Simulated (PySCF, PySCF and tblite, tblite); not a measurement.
# propiophenone (C9H10O): conformers and averaged spectra

Aim: find the conformers of propiophenone (C9H10O) (`CCC(=O)c1ccccc1`), weigh them, and average their properties.

Computed with tblite 0.8.0 (tight binding) and PySCF 2.14.0 (DFT, with response routines of our own); each step states its level. Atoms count from 0 throughout.

### Step 1. The molecule as given

20 atoms, charge 0, multiplicity 1; geometry from: MMFF94s geometry.

Bonds of the start (Å): C0–C1 1.51, C0–H10 1.10, C0–H11 1.10, C0–H12 1.10, C1–C2 1.52, C1–H13 1.09, C1–H14 1.10, C2–C4 1.49, C2–O3 1.24, C4–C5 1.40, C4–C9 1.40, C5–C6 1.40, C5–H15 1.09, C6–C7 1.39, C6–H16 1.09, C7–C8 1.40, C7–H17 1.08, C8–C9 1.41, C8–H18 1.08, C9–H19 1.08.

### Step 2. GFN2-xTB relaxation, conformer 1

The job: settings as JSON, then the geometry in Å.

```
{"job": {"xc": "GFN2-xTB", "basis": "xTB", "kind": "relax"}, "charge": 0, "multiplicity": 1}
C     -3.407700    -0.244400     0.236400
C     -1.964500    -0.628100     0.035000
C     -1.011700     0.550500     0.187800
O     -1.430700     1.695800     0.417800
C      0.447500     0.325200     0.028400
C      1.306800     1.423700     0.147900
C      2.691700     1.265000     0.002700
C      3.224400     0.006700    -0.264000
C      2.373400    -1.098600    -0.397800
C      0.982500    -0.937600    -0.250900
H     -3.727800     0.501900    -0.505100
H     -3.584600     0.182400     1.233800
H     -4.068200    -1.116500     0.140300
H     -1.836100    -1.062300    -0.958500
H     -1.698100    -1.374200     0.799300
H      0.909900     2.415500     0.377400
H      3.352400     2.122900     0.112100
H      4.291100    -0.130100    -0.380500
H      2.782500    -2.074500    -0.607500
H      0.362200    -1.812600    -0.357800
```

On the command line:

```bash
OMP_NUM_THREADS=1 python ens_run.py task.json out
```

One launch serves the whole session.

Output:

```text
step      E/eV     max force
  0    -772.97839    2.050
  1    -773.02104    2.309
  2    -773.05911    0.304
  3    -773.06611    0.225
  4    -773.07273    0.129
  5    -773.07444    0.096
  6    -773.07590    0.083
  7    -773.07751    0.097
  8    -773.07895    0.082
  9    -773.08008    0.080
 10    -773.08091    0.078
 11    -773.08160    0.064
 12    -773.08220    0.046
 13    -773.08262    0.045
 14    -773.08285    0.028
 15    -773.08285    0.028
 16    -773.08292    0.021
 17    -773.08302    0.015
 18    -773.08304    0.014
 19    -773.08307    0.017
 20    -773.08310    0.023
 21    -773.08312    0.011
 22    -773.08314    0.013
 23    -773.08316    0.014
 24    -773.08318    0.009
 25    -773.08320    0.009
 26    -773.08321    0.008
 27    -773.08321    0.008
 28    -773.08322    0.005
 29    -773.08322    0.003
```

Gain 0.105 eV; displacement 0.03 Å root mean square.

**GFN2-xTB relaxation, conformer 2**

The job: settings as JSON, then the geometry in Å.

```
{"job": {"xc": "GFN2-xTB", "basis": "xTB", "kind": "relax"}, "charge": 0, "multiplicity": 1}
C     -2.894300     0.467500     0.173000
C     -2.110100    -0.808100     0.034000
C     -0.929200    -0.637300    -0.902200
O     -1.086400    -0.798700    -2.124100
C      0.401200    -0.236200    -0.369900
C      1.492300    -0.281700    -1.255100
C      2.773000     0.084100    -0.817300
C      2.969200     0.500600     0.506600
C      1.885100     0.548600     1.379500
C      0.597700     0.188400     0.946600
H     -2.297000     1.277400     0.588000
H     -3.768300     0.315200     0.832700
H     -3.276600     0.804200    -0.792200
H     -2.737900    -1.608600    -0.365000
H     -1.770600    -1.167300     1.020500
H      1.358900    -0.600400    -2.272000
H      3.615000     0.043200    -1.497400
H      3.954200     0.773800     0.844300
H      2.030300     0.885000     2.409600
H     -0.211700     0.261000     1.657300
```

Output:

```text
step      E/eV     max force
  0    -772.94520    2.034
  1    -772.99590    2.283
  2    -773.03142    0.368
  3    -773.03760    0.189
  4    -773.04367    0.121
  5    -773.04563    0.093
  6    -773.04671    0.072
  7    -773.04802    0.078
  8    -773.04897    0.088
  9    -773.04975    0.067
 10    -773.05035    0.057
 11    -773.05080    0.048
 12    -773.05114    0.037
 13    -773.05114    0.037
 14    -773.05129    0.034
 15    -773.05160    0.040
 16    -773.05171    0.046
 17    -773.05191    0.052
 18    -773.05211    0.036
 19    -773.05226    0.036
 20    -773.05245    0.036
 21    -773.05265    0.042
 22    -773.05286    0.045
 23    -773.05309    0.047
 24    -773.05331    0.042
 25    -773.05349    0.028
 26    -773.05360    0.024
 27    -773.05366    0.020
 28    -773.05371    0.019
 29    -773.05378    0.028
 30    -773.05387    0.028
 31    -773.05396    0.021
 32    -773.05402    0.016
 33    -773.05407    0.017
 34    -773.05413    0.020
 35    -773.05420    0.020
 36    -773.05427    0.022
 37    -773.05436    0.024
 38    -773.05447    0.026
 39    -773.05462    0.029
 40    -773.05479    0.028
 41    -773.05494    0.025
 42    -773.05504    0.025
 43    -773.05514    0.030
 44    -773.05527    0.029
 45    -773.05543    0.033
 46    -773.05558    0.031
 47    -773.05572    0.031
 48    -773.05585    0.027
 49    -773.05597    0.026
 50    -773.05607    0.024
 51    -773.05615    0.022
 52    -773.05622    0.018
 53    -773.05627    0.011
 54    -773.05629    0.011
 55    -773.05632    0.009
 56    -773.05635    0.016
 57    -773.05639    0.017
 58    -773.05644    0.015
 59    -773.05649    0.015
 60    -773.05653    0.016
 61    -773.05657    0.016
 62    -773.05663    0.018
 63    -773.05670    0.022
 64    -773.05676    0.023
 65    -773.05683    0.024
 66    -773.05690    0.025
 67    -773.05697    0.018
 68    -773.05702    0.018
 69    -773.05706    0.017
 70    -773.05710    0.015
 71    -773.05714    0.016
 72    -773.05718    0.012
 73    -773.05721    0.011
 74    -773.05723    0.012
 75    -773.05727    0.017
 76    -773.05733    0.020
 77    -773.05740    0.022
 78    -773.05748    0.020
 79    -773.05755    0.022
 80    -773.05762    0.028
 81    -773.05773    0.032
 82    -773.05789    0.033
 83    -773.05814    0.035
 84    -773.05841    0.033
 85    -773.05866    0.038
 86    -773.05888    0.038
 87    -773.05909    0.031
 88    -773.05928    0.039
 89    -773.05953    0.042
 90    -773.06003    0.064
 91    -773.06072    0.068
 92    -773.06132    0.083
 93    -773.06164    0.085
 94    -773.06180    0.138
 95    -773.06244    0.058
 96    -773.06276    0.052
 97    -773.06410    0.076
 98    -773.06459    0.060
 99    -773.06557    0.128
100    -773.06650    0.113
101    -773.06661    0.132
102    -773.06832    0.085
103    -773.06908    0.071
104    -773.07022    0.067
105    -773.07095    0.071
106    -773.07184    0.095
107    -773.07235    0.103
108    -773.07267    0.053
109    -773.07288    0.026
110    -773.07305    0.024
111    -773.07315    0.025
112    -773.07327    0.021
113    -773.07337    0.023
114    -773.07348    0.024
115    -773.07358    0.023
116    -773.07367    0.019
117    -773.07375    0.016
118    -773.07382    0.018
119    -773.07387    0.016
120    -773.07391    0.014
121    -773.07394    0.009
122    -773.07396    0.007
123    -773.07397    0.006
124    -773.07398    0.004
125    -773.07398    0.005
126    -773.07399    0.005
127    -773.07399    0.005
128    -773.07400    0.005
129    -773.07400    0.005
130    -773.07400    0.005
131    -773.07401    0.006
132    -773.07402    0.007
133    -773.07402    0.005
134    -773.07403    0.005
135    -773.07403    0.006
136    -773.07404    0.007
137    -773.07405    0.006
138    -773.07405    0.006
139    -773.07406    0.006
140    -773.07407    0.006
141    -773.07408    0.007
142    -773.07409    0.008
143    -773.07409    0.008
144    -773.07410    0.007
145    -773.07411    0.005
146    -773.07411    0.004
```

The energy fell by 0.129 eV, and the atoms moved 0.46 Å (root mean square).

### Step 3. Shieldings, conformer 1: mPW1PW91/pcSseg-1 in chloroform

The job: settings as JSON, then the geometry in Å.

```
{"job": {"xc": "mPW1PW91", "basis": "pcSseg-1", "solvent": "chloroform", "kind": "nmr", "pop": true}, "charge": 0, "multiplicity": 1}
C     -3.399986    -0.233884     0.237883
C     -1.940661    -0.624646     0.045213
C     -1.015911     0.568557     0.185893
O     -1.437024     1.679082     0.420661
C      0.442266     0.316841     0.021537
C      1.302746     1.408289     0.150441
C      2.667650     1.254675     0.009345
C      3.195746     0.003170    -0.263657
C      2.352247    -1.088611    -0.393003
C      0.984919    -0.937838    -0.252181
H     -3.689992     0.510333    -0.499449
H     -3.545438     0.197719     1.224893
H     -4.044171    -1.103657     0.134235
H     -1.794264    -1.057728    -0.947468
H     -1.650597    -1.374151     0.785786
H      0.871040     2.375014     0.363439
H      3.321122     2.108361     0.111554
H      4.262484    -0.123287    -0.375529
H      2.763762    -2.064597    -0.605411
H      0.348913    -1.802963    -0.357218
```

Output:

```text
coarse grid: 17064 points
cycle   1  E = -423.8541216760  dE =  1.686e+00  |g| = 8.141e-01  |ddm| = 4.379e+00
cycle   2  E = -423.5520817316  dE =  3.020e-01  |g| = 1.504e+00  |ddm| = 2.666e+00
cycle   3  E = -423.9833734345  dE = -4.313e-01  |g| = 1.741e-01  |ddm| = 2.018e+00
cycle   4  E = -423.9902862775  dE = -6.913e-03  |g| = 5.033e-02  |ddm| = 2.176e-01
cycle   5  E = -423.9908494395  dE = -5.632e-04  |g| = 1.289e-02  |ddm| = 5.969e-02
cycle   6  E = -423.9908846260  dE = -3.519e-05  |g| = 4.908e-03  |ddm| = 1.351e-02
cycle   7  E = -423.9908905699  dE = -5.944e-06  |g| = 1.373e-03  |ddm| = 5.187e-03
final grid: 165800 points
cycle   8  E = -424.0645868341  dE = -5.044e-05  |g| = 8.849e-03  |ddm| = 6.882e-02
cycle   9  E = -424.0645634494  dE =  2.338e-05  |g| = 1.420e-02  |ddm| = 2.249e-02
cycle  10  E = -424.0646037153  dE = -4.027e-05  |g| = 2.142e-03  |ddm| = 1.478e-02
cycle  11  E = -424.0646046020  dE = -8.867e-07  |g| = 2.629e-04  |ddm| = 1.981e-03
cycle  12  E = -424.0646046104  dE = -8.451e-09  |g| = 1.911e-04  |ddm| = 4.633e-04
cycle  13  E = -424.0646046202  dE = -9.801e-09  |g| = 3.408e-05  |ddm| = 2.205e-04
cycle  14  E = -424.0646046205  dE = -2.766e-10  |g| = 9.129e-06  |ddm| = 3.641e-05
converged SCF energy = -424.0646046205

GIAO shielding tensors (ppm)
atom      isotropic    diamagn.    paramagn.     s11        s22        s33       span
  0 C      176.266     242.586     -66.320    172.709    173.924    182.167      9.458
  1 C      150.421     254.140    -103.719    131.352    148.091    171.819     40.467
  2 C      -21.058     250.611    -271.669   -107.830    -52.906     97.563    205.394
  3 O     -254.923     403.198    -658.121   -814.872   -349.305    399.408   1214.279
  4 C       45.927     262.679    -216.752    -45.432     20.623    162.589    208.021
  5 C       51.251     248.216    -196.966    -56.204     23.532    186.424    242.628
  6 C       51.503     254.295    -202.793    -58.800     34.976    178.332    237.131
  7 C       45.673     254.104    -208.431    -67.792     26.638    178.173    245.964
  8 C       51.897     253.369    -201.472    -59.003     36.472    178.222    237.225
  9 C       50.810     251.974    -201.164    -50.436     24.809    178.057    228.493
 10 H       30.360      28.205       2.155     26.242     28.218     36.619     10.377
 11 H       30.365      28.212       2.153     26.249     28.226     36.619     10.370
 12 H       30.592      26.052       4.540     25.579     28.593     37.603     12.024
 13 H       28.545      32.774      -4.229     23.165     29.692     32.778      9.614
 14 H       28.539      32.787      -4.248     23.158     29.681     32.780      9.622
 15 H       23.047      33.605     -10.558     18.269     23.167     27.704      9.435
 16 H       23.784      29.559      -5.774     20.149     24.335     26.868      6.719
 17 H       23.733      28.911      -5.177     20.551     23.916     26.734      6.183
 18 H       23.842      30.381      -6.539     20.268     24.185     27.073      6.805
 19 H       23.336      34.568     -11.232     18.995     22.226     28.787      9.793
```

Run time: 43 s. Hardware: 1 thread of Intel Xeon at 2.60GHz, shared host; peak memory 1.1 GiB.

This run: HOMO -7.52 eV, LUMO -1.66 eV; dipole 3.82 D.

### Step 4. Single-point energy, conformer 1: B3LYP/def2-SVP in chloroform

Changed since step 3:

```diff
@@ -1,2 +1,2 @@
-{"job": {"xc": "mPW1PW91", "basis": "pcSseg-1", "solvent": "chloroform", "kind": "nmr", "pop": true}, "charge": 0, "multiplicity": 1}
+{"job": {"xc": "B3LYP", "basis": "def2-SVP", "solvent": "chloroform", "kind": "sp"}, "charge": 0, "multiplicity": 1}
 C     -3.399986    -0.233884     0.237883
```

Output:

```text
coarse grid: 17064 points
cycle   1  E = -423.6617008976  dE =  1.529e+00  |g| = 8.492e-01  |ddm| = 5.711e+00
cycle   2  E = -423.2563060675  dE =  4.054e-01  |g| = 1.657e+00  |ddm| = 3.495e+00
cycle   3  E = -423.8063235792  dE = -5.500e-01  |g| = 2.072e-01  |ddm| = 2.688e+00
cycle   4  E = -423.8166376817  dE = -1.031e-02  |g| = 5.709e-02  |ddm| = 2.995e-01
cycle   5  E = -423.8173804144  dE = -7.427e-04  |g| = 1.572e-02  |ddm| = 7.662e-02
cycle   6  E = -423.8174370986  dE = -5.668e-05  |g| = 5.628e-03  |ddm| = 2.029e-02
cycle   7  E = -423.8174450693  dE = -7.971e-06  |g| = 1.698e-03  |ddm| = 7.448e-03
final grid: 165800 points
cycle   8  E = -423.9077328579  dE = -5.558e-05  |g| = 7.328e-03  |ddm| = 7.083e-02
cycle   9  E = -423.9077185057  dE =  1.435e-05  |g| = 1.084e-02  |ddm| = 2.034e-02
cycle  10  E = -423.9077461264  dE = -2.762e-05  |g| = 2.065e-03  |ddm| = 1.356e-02
cycle  11  E = -423.9077469683  dE = -8.419e-07  |g| = 2.701e-04  |ddm| = 2.432e-03
cycle  12  E = -423.9077469779  dE = -9.669e-09  |g| = 1.756e-04  |ddm| = 5.022e-04
cycle  13  E = -423.9077469860  dE = -8.068e-09  |g| = 3.805e-05  |ddm| = 2.399e-04
cycle  14  E = -423.9077469864  dE = -3.703e-10  |g| = 8.481e-06  |ddm| = 4.844e-05
converged SCF energy = -423.9077469864
```

Wall time 15 s (1 thread of Intel Xeon at 2.60GHz, shared host); peak memory 0.82 GiB.

Key values: HOMO -7.00 eV, LUMO -1.63 eV; dipole 3.57 D.

### Step 5. Shieldings, conformer 2: mPW1PW91/pcSseg-1 in chloroform

The job: settings as JSON, then the geometry in Å.

```
{"job": {"xc": "mPW1PW91", "basis": "pcSseg-1", "solvent": "chloroform", "kind": "nmr", "pop": false}, "charge": 0, "multiplicity": 1}
C     -2.516500     0.675300     0.074208
C     -2.166539    -0.812092     0.027330
C     -0.916797    -1.050973    -0.794576
O     -0.951021    -1.677663    -1.830194
C      0.348523    -0.445081    -0.303339
C      1.347737    -0.188151    -1.242595
C      2.545724     0.382528    -0.859774
C      2.768108     0.692831     0.472175
C      1.790325     0.424341     1.416362
C      0.585872    -0.137818     1.035034
H     -1.716781     1.251683     0.533449
H     -3.428232     0.825357     0.647765
H     -2.677504     1.054353    -0.932369
H     -2.982791    -1.370104    -0.434961
H     -2.018655    -1.193777     1.038867
H      1.157843    -0.441329    -2.275155
H      3.308538     0.583706    -1.597273
H      3.703987     1.137762     0.776406
H      1.968279     0.654609     2.456657
H     -0.155263    -0.354801     1.788948
```

Output:

```text
coarse grid: 17064 points
cycle   1  E = -423.8535853144  dE =  1.685e+00  |g| = 8.102e-01  |ddm| = 4.320e+00
cycle   2  E = -423.5625073032  dE =  2.911e-01  |g| = 1.488e+00  |ddm| = 2.633e+00
cycle   3  E = -423.9802487284  dE = -4.177e-01  |g| = 1.781e-01  |ddm| = 1.993e+00
cycle   4  E = -423.9874986463  dE = -7.250e-03  |g| = 5.242e-02  |ddm| = 2.198e-01
cycle   5  E = -423.9881047210  dE = -6.061e-04  |g| = 1.489e-02  |ddm| = 6.293e-02
cycle   6  E = -423.9881537140  dE = -4.899e-05  |g| = 5.149e-03  |ddm| = 1.550e-02
cycle   7  E = -423.9881602485  dE = -6.534e-06  |g| = 1.535e-03  |ddm| = 5.437e-03
final grid: 165800 points
cycle   8  E = -424.0612959845  dE = -5.016e-05  |g| = 9.309e-03  |ddm| = 5.677e-02
cycle   9  E = -424.0612665897  dE =  2.939e-05  |g| = 1.555e-02  |ddm| = 2.393e-02
cycle  10  E = -424.0613144390  dE = -4.785e-05  |g| = 2.118e-03  |ddm| = 1.639e-02
cycle  11  E = -424.0613153213  dE = -8.823e-07  |g| = 2.970e-04  |ddm| = 1.919e-03
cycle  12  E = -424.0613153354  dE = -1.417e-08  |g| = 1.864e-04  |ddm| = 4.587e-04
cycle  13  E = -424.0613153447  dE = -9.281e-09  |g| = 3.849e-05  |ddm| = 2.212e-04
cycle  14  E = -424.0613153451  dE = -3.571e-10  |g| = 9.974e-06  |ddm| = 4.702e-05
converged SCF energy = -424.0613153451

GIAO shielding tensors (ppm)
atom      isotropic    diamagn.    paramagn.     s11        s22        s33       span
  0 C      170.894     248.552     -77.658    159.555    169.608    183.518     23.964
  1 C      147.303     253.944    -106.642    127.886    139.903    174.119     46.233
  2 C      -26.641     245.728    -272.369   -110.850    -64.124     95.050    205.900
  3 O     -282.473     401.672    -684.145   -836.113   -352.700    341.395   1177.507
  4 C       45.554     264.802    -219.247    -47.702     21.025    163.340    211.043
  5 C       50.135     248.370    -198.235    -58.487     26.422    182.471    240.958
  6 C       50.988     253.876    -202.888    -59.853     34.148    178.668    238.522
  7 C       46.200     253.790    -207.590    -66.961     27.138    178.423    245.384
  8 C       52.074     253.213    -201.140    -58.461     36.084    178.598    237.060
  9 C       50.472     252.142    -201.670    -49.142     24.489    176.070    225.212
 10 H       30.460      31.848      -1.388     25.272     31.100     35.008      9.735
 11 H       30.327      28.055       2.272     26.364     26.937     37.681     11.318
 12 H       30.710      29.948       0.762     26.831     28.511     36.789      9.958
 13 H       29.173      29.875      -0.702     25.488     27.930     34.101      8.614
 14 H       28.266      31.897      -3.632     24.769     28.244     31.784      7.015
 15 H       23.391      32.990      -9.599     19.286     23.178     27.708      8.422
 16 H       23.776      29.580      -5.804     20.260     24.310     26.758      6.498
 17 H       23.731      29.193      -5.463     20.564     23.983     26.646      6.082
 18 H       23.849      30.470      -6.620     20.320     24.190     27.037      6.717
 19 H       23.562      33.944     -10.382     19.899     22.242     28.545      8.646
```

It took 40 s on 1 thread of Intel Xeon at 2.60GHz, shared host; peak memory 1.2 GiB.

Key values: HOMO -7.38 eV, LUMO -1.60 eV; dipole 3.99 D.

### Step 6. Single-point energy, conformer 2: B3LYP/def2-SVP in chloroform

Changed since step 5:

```diff
@@ -1,2 +1,2 @@
-{"job": {"xc": "mPW1PW91", "basis": "pcSseg-1", "solvent": "chloroform", "kind": "nmr", "pop": false}, "charge": 0, "multiplicity": 1}
+{"job": {"xc": "B3LYP", "basis": "def2-SVP", "solvent": "chloroform", "kind": "sp"}, "charge": 0, "multiplicity": 1}
 C     -2.516500     0.675300     0.074208
```

Output:

```text
coarse grid: 17064 points
cycle   1  E = -423.6594300332  dE =  1.529e+00  |g| = 8.482e-01  |ddm| = 5.666e+00
cycle   2  E = -423.2678987042  dE =  3.915e-01  |g| = 1.641e+00  |ddm| = 3.378e+00
cycle   3  E = -423.8019492433  dE = -5.341e-01  |g| = 2.126e-01  |ddm| = 2.586e+00
cycle   4  E = -423.8128286273  dE = -1.088e-02  |g| = 5.975e-02  |ddm| = 3.032e-01
cycle   5  E = -423.8136307325  dE = -8.021e-04  |g| = 1.846e-02  |ddm| = 7.982e-02
cycle   6  E = -423.8137116048  dE = -8.087e-05  |g| = 6.062e-03  |ddm| = 2.349e-02
cycle   7  E = -423.8137208919  dE = -9.287e-06  |g| = 1.913e-03  |ddm| = 7.964e-03
final grid: 165800 points
cycle   8  E = -423.9034743466  dE = -5.491e-05  |g| = 7.750e-03  |ddm| = 5.615e-02
cycle   9  E = -423.9034551615  dE =  1.919e-05  |g| = 1.216e-02  |ddm| = 2.127e-02
cycle  10  E = -423.9034889341  dE = -3.377e-05  |g| = 2.220e-03  |ddm| = 1.480e-02
cycle  11  E = -423.9034898921  dE = -9.580e-07  |g| = 3.090e-04  |ddm| = 2.413e-03
cycle  12  E = -423.9034899084  dE = -1.637e-08  |g| = 1.709e-04  |ddm| = 5.238e-04
cycle  13  E = -423.9034899163  dE = -7.854e-09  |g| = 4.074e-05  |ddm| = 2.468e-04
cycle  14  E = -423.9034899167  dE = -4.234e-10  |g| = 9.896e-06  |ddm| = 5.697e-05
converged SCF energy = -423.9034899167
```

Run time: 16 s. Hardware: 1 thread of Intel Xeon at 2.60GHz, shared host; peak memory 0.83 GiB.

In short: HOMO -6.86 eV, LUMO -1.56 eV; dipole 3.70 D.

(Part 1 of 3 ends here.)
